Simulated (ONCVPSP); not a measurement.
# Pseudopotential generation for copper: ONCV, PBEsol

Task: generate the file, and judge it by its errors in other configurations, its logarithmic derivatives, its ghosts and its cutoff.

Program: ONCVPSP 4.0.1.1 (patched build). Reference atom: PBEsol, scalar-relativistic, spherical and spin-unpolarised. All values are calculated.

## 1. Starting point

Typed settings, in words:

```json
{"element": "copper (Cu, Z = 29)", "type": "optimised norm-conserving Vanderbilt (ONCV)", "frozen core": "[Ne]", "valence charge": "19", "reference configuration": "3s2 3p6 3d10 4s0.5 4p0.5", "partial waves": "3s+4s: rc 1.15 bohr, ncon 4, nbas 8, qcut 13.2 1/bohr, 2 projectors; 3p+4p: rc 1.50 bohr, ncon 4, nbas 8, qcut 10 1/bohr, 2 projectors; 3d: rc 0.95 bohr, ncon 4, nbas 9, qcut 19 1/bohr, 1 projector", "local potential": "polynomial inside 0.75 bohr (lpopt 5, dvloc0 1 Ha)", "core correction": "polynomial model core, fcfact 0.6"}
```

An earlier all-electron run gives the scale for the radii.

All-electron outer shells of the reference configuration (PBEsol, scalar-relativistic, ld1.x):

```csv
shell,level (eV),outermost node (bohr),outermost maximum (bohr)
2s,-1062.51,0.07,0.20
2p,-917.49,–,0.16
3s,-115.55,0.29,0.61
3p,-73.15,0.26,0.62
3d,-6.20,–,0.60
4s,-5.41,0.89,2.24
4p,-1.23,0.97,3.43
```

## 2. Generation

Input file Cu.dat:

```
# ATOM AND REFERENCE CONFIGURATION
# atsym  z   nc   nv     iexc    psfile
  Cu 29.00    3    5  -116133      upf
#
#   n    l    f
    1    0    2.00
    2    0    2.00
    2    1    6.00
    3    0    2.00
    3    1    6.00
    3    2   10.00
    4    0    0.50
    4    1    0.50
#
# PSEUDOPOTENTIAL AND OPTIMIZATION
# lmax
    2
#
#   l,   rc,      ep,       ncon, nbas, qcut
    0    1.15    0.00    4    8   13.20
    1    1.50    0.00    4    8   10.00
    2    0.95    0.00    4    9   19.00
#
# LOCAL POTENTIAL
# lloc, lpopt,  rc(5),   dvloc0
    4    5    0.75    1.00
#
# VANDERBILT-KLEINMAN-BYLANDER PROJECTORs
# l, nproj, debl
    0    2    1.20
    1    2    1.30
    2    1    1.00
#
# MODEL CORE CHARGE
# icmod, fcfact, rcfact
    1    0.60    0.00
#
# LOG DERIVATIVE ANALYSIS
# epsh1, epsh2, depsh
   -6.00    5.00    0.04
#
# OUTPUT GRID
# rlmax, drl
    6.00    0.01
#
# TEST CONFIGURATIONS
# ncnf
    4
# nvcnf
#   n    l    f
    5
    3    0    2.00
    3    1    6.00
    3    2   10.00
    4    0    1.00
    4    1    0.00
#
    5
    3    0    2.00
    3    1    6.00
    3    2   10.00
    4    0    0.00
    4    1    0.00
#
    5
    3    0    2.00
    3    1    6.00
    3    2    9.00
    4    0    0.00
    4    1    0.00
#
    5
    3    0    2.00
    3    1    6.00
    3    2    7.00
    4    0    0.00
    4    1    0.00
#
```

Started as:

```
$ oncvpsp.x < Cu.dat > Cu.out
```

Output in Cu.out (without the consistency checks and plot data):

```text
ONCVPSP  (Optimized Norm-Conservinng Vanderbilt PSeudopotential)
scalar-relativistic version 4.0.1.1, modified

#   n    l    f        energy (Ha)
    1    0    2.00    -3.2501535E+02
    2    0    2.00    -3.9046479E+01
    2    1    6.00    -3.3717193E+01
    3    0    2.00    -4.2463157E+00
    3    1    6.00    -2.6882877E+00
    3    2   10.00    -2.2781062E-01
    4    0    0.50    -1.9884573E-01
    4    1    0.50    -4.5226967E-02

Reference configufation results
  iterations    34
  all-electron total energy (Ha)   -1.65341564D+03

Begin loop to  construct optimized pseudo wave functions
and semi-local pseudopoentials for all angular momenta

Calculating optimized projector #   1

 for l=   0

    Fraction of norm inside rc  0.932116
    Optimizing pswf for qcut=  13.21 a_B^-1,  ecut=  87.28 Ha
    Residual kinetic energy error=  3.44D-08 Ha

    Energy error per electron        Cutoff
         Ha          eV             Ha
         0.01000     0.27211       39.12
         0.00100     0.02721       51.53
         0.00010     0.00272       61.89
         0.00001     0.00027       70.10

Calculating optimized projector #   2

 for l=   0

    Fraction of norm inside rc  0.029530
    Optimizing pswf for qcut=  13.21 a_B^-1,  ecut=  87.28 Ha
    Residual kinetic energy error=  9.77D-09 Ha

    Energy error per electron        Cutoff
         Ha          eV             Ha
         0.01000     0.27211       21.75
         0.00100     0.02721       41.74
         0.00010     0.00272       55.18
         0.00001     0.00027       65.76

Calculating optimized projector #   1

 for l=   1

    Fraction of norm inside rc  0.975900
    Optimizing pswf for qcut=  10.01 a_B^-1,  ecut=  50.11 Ha
    Residual kinetic energy error=  4.03D-07 Ha

    Energy error per electron        Cutoff
         Ha          eV             Ha
         0.01000     0.27211       28.93
         0.00100     0.02721       35.47
         0.00010     0.00272       40.79
         0.00001     0.00027       44.94

Calculating optimized projector #   2

 for l=   1

    Fraction of norm inside rc  0.016903
    Optimizing pswf for qcut=  10.01 a_B^-1,  ecut=  50.11 Ha
    Residual kinetic energy error=  5.68D-08 Ha

    Energy error per electron        Cutoff
         Ha          eV             Ha
         0.01000     0.27211       16.19
         0.00100     0.02721       25.70
         0.00010     0.00272       33.52
         0.00001     0.00027       39.90

Calculating optimized projector #   1

 for l=   2

    Fraction of norm inside rc  0.564678
    Optimizing pswf for qcut=  19.00 a_B^-1,  ecut= 180.44 Ha
    Residual kinetic energy error=  1.01D-05 Ha

    Energy error per electron        Cutoff
         Ha          eV             Ha
         0.01000     0.27211      100.34
         0.00100     0.02721      122.49
         0.00010     0.00272      141.77
         0.00001     0.00027      185.22

Construct Vanderbilt / Kleinmman-Bylander projectors

B matrix Hermiticity error, ll=   0
   1   2    4.3902E-04

  Orthonormal projector coefficients  2.1820E+01  3.1926E+00

B matrix Hermiticity error, ll=   1
   1   2    1.3613E-04

  Orthonormal projector coefficients  7.7927E+00 -1.0778E+00

Model core correction analysis
  based on d2Exc/dn_idn_j

d2excae - all-electron derivatives

   -4.234251D-02   -3.935722D-02   -2.742743D-02   -1.377316D-03
   -3.887815D-04
   -3.937022D-02   -3.780282D-02   -2.690022D-02   -1.394806D-03
   -3.755971D-04
   -2.754996D-02   -2.705303D-02   -2.272169D-02   -1.453003D-03
   -2.953122D-04
   -1.585998D-03   -1.709260D-03   -1.965579D-03   -4.641561D-04
   -5.954221D-05
   -4.353322D-04   -4.473332D-04   -4.248164D-04   -8.545866D-05
   -1.281950D-05

d2excps - pseudofunction derivatives with no core correction

   -4.567610D-02   -4.031796D-02   -3.084832D-02   -1.631936D-03
   -4.361201D-04
   -4.033108D-02   -3.852516D-02   -2.960500D-02   -1.413885D-03
   -3.849942D-04
   -3.097100D-02   -2.975774D-02   -2.463694D-02   -1.613615D-03
   -3.436239D-04
   -1.840437D-03   -1.728225D-03   -2.126239D-03   -4.777989D-04
   -6.118259D-05
   -4.826565D-04   -4.567054D-04   -4.731406D-04   -8.709688D-05
   -1.314192D-05

rms 2nd derivative error    1.488325E-03

Polynomial model core charge

d2excps - pseudofunction derivatives with core correction

   -3.944553D-02   -3.781881D-02   -2.886731D-02   -1.291996D-03
   -3.867274D-04
   -3.783165D-02   -3.719438D-02   -2.838303D-02   -1.275420D-03
   -3.584503D-04
   -2.898967D-02   -2.853578D-02   -2.348703D-02   -1.506561D-03
   -3.202573D-04
   -1.500583D-03   -1.589759D-03   -2.019183D-03   -4.594496D-04
   -5.850234D-05
   -4.332572D-04   -4.301611D-04   -4.497734D-04   -8.441663D-05
   -1.262854D-05

rms 2nd derivative error    9.523934E-04

Pseudoatom total energy -195.725195

Diagnostic tests using Vanderbilt-Kleinman-Bylander pseudopotentials
  1 or more projectors used as specified by nproj input data

   l    rcore       rmatch      e in        delta e   norm test  slope test

   0   1.1508592   1.1858018  -4.2463157   0.0000083   1.0002333   1.0002219
   0   1.1508592   1.1858018  -0.1988457   0.0000069   1.0000606   1.0000490

   1   1.5063689   1.5521055  -2.6882877  -0.0000048   1.0002177   1.0002054
   1   1.5063689   1.5521055  -0.0452270   0.0000014   1.0000342   1.0000316

   2   0.9503571   0.9792120  -0.2278106   0.0000041   1.0000039   1.0000082

 Testing for bound ghosts
   n   l    E NL Schr. Eq   E Basis Diag.   E Cutoff

   1   0       -4.246307       -4.246303    199.23
   2   0       -0.198839        0.037457    199.23

   2   1       -2.688293       -2.688290    134.35
   3   1       -0.045226        0.125567    134.35

   3   2       -0.227806       -0.196434    380.95

 Testing for highly-localized positive-energy ghosts
       l    <radius>/rc     E Basis Diag.   E Cutoff

Test configuration 0

   n   l     f        eae           eps        diff
   1   0  2.0000 -325.01535113
   2   0  2.0000  -39.04647861
   2   1  6.0000  -33.71719251
   3   0  2.0000   -4.24631569   -4.24630735    8.34D-06
   3   1  6.0000   -2.68828770   -2.68829250   -4.80D-06
   3   2 10.0000   -0.22781062   -0.22780648    4.14D-06
   4   0  0.5000   -0.19884573   -0.19883885    6.88D-06
   4   1  0.5000   -0.04522697   -0.04522556    1.41D-06

    Total energies and differences
      AE_ref= -1.65341564D+03  AE_tst= -1.65341564D+03  dif=  0.00D+00
      PS_ref= -1.95725195D+02  PS_tst= -1.95725195D+02  dif= -7.70D-12
      PSP excitation error=  7.70D-12

Test configuration 1

psatom: WARNING lschvkbb convergence error n,l,iter=   3   2  37
ea(ii),et,emin,emax -2.103258E-01 -1.892932E-01 -1.892932E-01 -1.892932E-01
run_config: WARNING for fully non-local PS atom, stg. 1
 WARNING no output for configuration 2

Test configuration 2

   n   l     f        eae           eps        diff
   1   0  2.0000 -325.28907822
   2   0  2.0000  -39.31314948
   2   1  6.0000  -33.98450218
   3   0  2.0000   -4.51954537   -4.51913589    4.09D-04
   3   1  6.0000   -2.96243084   -2.96246107   -3.02D-05
   3   2 10.0000   -0.50135177   -0.50133155    2.02D-05

    Total energies and differences
      AE_ref= -1.65341564D+03  AE_tst= -1.65319260D+03  dif=  2.23D-01
      PS_ref= -1.95725195D+02  PS_tst= -1.95502170D+02  dif=  2.23D-01
      PSP excitation error=  1.72D-05

Test configuration 3

psatom: WARNING lschvkbb convergence error n,l,iter=   3   1   4
ea(ii),et,emin,emax -4.969694E-02 -5.466663E-02 -5.466663E-02 -5.466663E-02
run_config: WARNING for fully non-local PS atom, stg. 1
 WARNING no output for configuration 4

Test configuration 4

psatom: WARNING lschvkbb convergence error n,l,iter=   3   2   3
ea(ii),et,emin,emax -2.278065E-01 -2.505871E-01 -2.505871E-01 -2.505871E-01
run_config: WARNING for fully non-local PS atom, stg. 1
 WARNING no output for configuration 5
```

It took 4.9 s on 1 thread of Neoverse-N1, shared host.

All-electron and pseudo partial waves u(r) = r·R(r), from the program's wave files:

```
r (bohr)    3p AE   3p PS
   0.075  -0.5114  0.0444
   0.150  -0.6166  0.1697
   0.225  -0.2382  0.3563
   0.300   0.2705  0.5756
   0.375   0.7088  0.7959
   0.450   1.0116  0.9881
   0.525   1.1793  1.1303
   0.600   1.2408  1.2116
   0.675   1.2267  1.2305
   0.750   1.1652  1.1953
   0.825   1.0768  1.1192
   0.900   0.9757  1.0178
   0.975   0.8716  0.9052
   1.050   0.7702  0.7928
   1.125   0.6751  0.6877
   1.200   0.5879  0.5936
   1.275   0.5094  0.5113
   1.350   0.4396  0.4399
   1.425   0.3781  0.3780
   1.500   0.3243  0.3242
   1.575   0.2775  0.2775
   1.650   0.2371  0.2370
   1.725   0.2022  0.2021
   1.800   0.1722  0.1722
   1.875   0.1465  0.1465
   1.950   0.1245  0.1245
```

Densities times 4π (e/bohr³); a dash where the program caps the true core:

```
r (bohr)  pseudo valence  true core  model core
   0.075           12.35          –       881.3
   0.225            45.4      603.9       446.6
   0.375           84.37      51.65       51.65
   0.525           75.35      3.524       3.524
   0.675            47.8     0.2259      0.2259
   0.825           26.41     0.0144      0.0144
   0.975           13.64  0.0009255   0.0009255
   1.125           7.023  6.095e-05   6.095e-05
   1.275           3.783  4.127e-06   4.127e-06
   1.425           2.158  3.142e-07   3.142e-07
   1.575           1.302          0           0
   1.725          0.8262          0           0
   1.875          0.5483          0           0
```

## 3. The configuration tests of the same run

3 tests gave no usable energy difference (3s2 3p6 3d10 4s1 4p0; 3s2 3p6 3d9 4s0 4p0; 3s2 3p6 3d7 4s0 4p0).

Energies count from the reference configuration 3s2 3p6 3d10 4s0.5 4p0.5; the error is all-electron less pseudo.

```tsv
valence configuration	charge	ΔE all-electron (eV)	error AE − PS (meV)
3s2 3p6 3d10 4s0 4p0	+1	6.069	+0.5
```

## 4. Logarithmic derivatives

Taken from the files of the generation run. The phase is arctan(r·R′/R) of the radial function R, unwrapped, with energies in Ha. A pole is an energy at which the radial function vanishes at the test radius. The pseudo phase is shifted by a multiple of π to meet the all-electron one at the reference energy. Levels narrower than the energy grid can be missing from the poles. The last column is the largest difference on the grid between −0.5 and +0.5 Ha.

| channel | radius (bohr) | reference (Ha) | poles AE | poles PS | window around the reference with phases within 0.05 rad (Ha) | largest difference near zero (rad) |
| --- | --- | --- | --- | --- | --- | --- |
| s | 1.16 | -0.20 | -3.33 | -3.33 | the whole range | 0.000 |
| p | 1.52 | -0.05 | -2.47 | -2.47 | the whole range | 0.000 |
| d | 0.96 | -0.23 | 2.33 | 2.39 | the whole range | 0.001 |

Phases (rad) along the scan:

```
E (Ha)    d AE    d PS    p AE    p PS
 -5.96   1.110   1.112   1.308   1.308
 -5.40   1.069   1.071   1.284   1.284
 -4.84   1.017   1.020   1.251   1.251
 -4.28   0.949   0.952   1.198   1.198
 -3.72   0.855   0.859   1.090   1.090
 -3.16   0.720   0.724   0.594   0.594
 -2.60   0.514   0.520  -1.458  -1.458
 -2.04   0.200   0.206  -1.753  -1.753
 -1.48  -0.227  -0.223  -1.875  -1.875
 -0.92  -0.658  -0.657  -1.987  -1.987
 -0.36  -0.979  -0.979  -2.135  -2.135
  0.20  -1.192  -1.191  -2.382  -2.382
  0.76  -1.335  -1.334  -2.842  -2.842
  1.32  -1.438  -1.435  -3.511  -3.509
  1.88  -1.517  -1.513  -4.008  -4.006
  2.44  -1.582  -1.576  -4.270  -4.269
  3.00  -1.639  -1.630  -4.416  -4.415
  3.56  -1.693  -1.680  -4.508  -4.506
  4.12  -1.745  -1.728  -4.571  -4.569
  4.68  -1.800  -1.777  -4.619  -4.617
```

## 5. Convergence and ghost test

Read off the output, the cutoffs (Ha) at which the residual kinetic energy of the hardest occupied pseudo-wave falls to 1 and 0.1 mHa per electron: 122 Ha and 142 Ha.

The program's own ghost test: no bound ghost flagged; no localised positive-energy state flagged.

Cutoff (Ha) at which the first wave of each channel reaches a given error (Ha per electron):

```
  error     s     p      d
1.0e-02  39.1  28.9  100.3
3.2e-03  45.9  32.4  112.2
1.0e-03  51.5  35.5  122.5
3.2e-04  57.1  38.2  132.2
1.0e-04  61.9  40.8  141.8
3.2e-05  66.4  42.8  151.6
1.0e-05  70.1  44.9  185.2
```

## 6. Outcome

```
                                                quantity                                                  value
  cutoffs for 1 and 0.1 mHa per electron, occupied waves                                      122 Ha and 142 Ha
                                            bound ghosts                                             none found
                                          GHOST(+) flags                                     none at low energy
                            largest test error (AE − PS)  +0.5 meV, for 3s2 3p6 3d10 4s0 4p0 (3 tests unsolved)
largest phase difference near zero energy, channels read                                              0.001 rad
 rms error of d²Exc/dn², without and with the model core                                      1.49 and 0.95 mHa
```

What this shows: Of the tests 3 gave no usable energy difference, which is a warning in itself. The potential is very hard: the looser tolerance needs 122 Ha. At the looser tolerance the 3d wave is the slowest; 3s needs 52 Ha. The program's ghost test flags no bound state. Near zero energy the phases of the channels with partial waves agree within 0.001 rad. All of this concerns the isolated atom, not yet a solid.
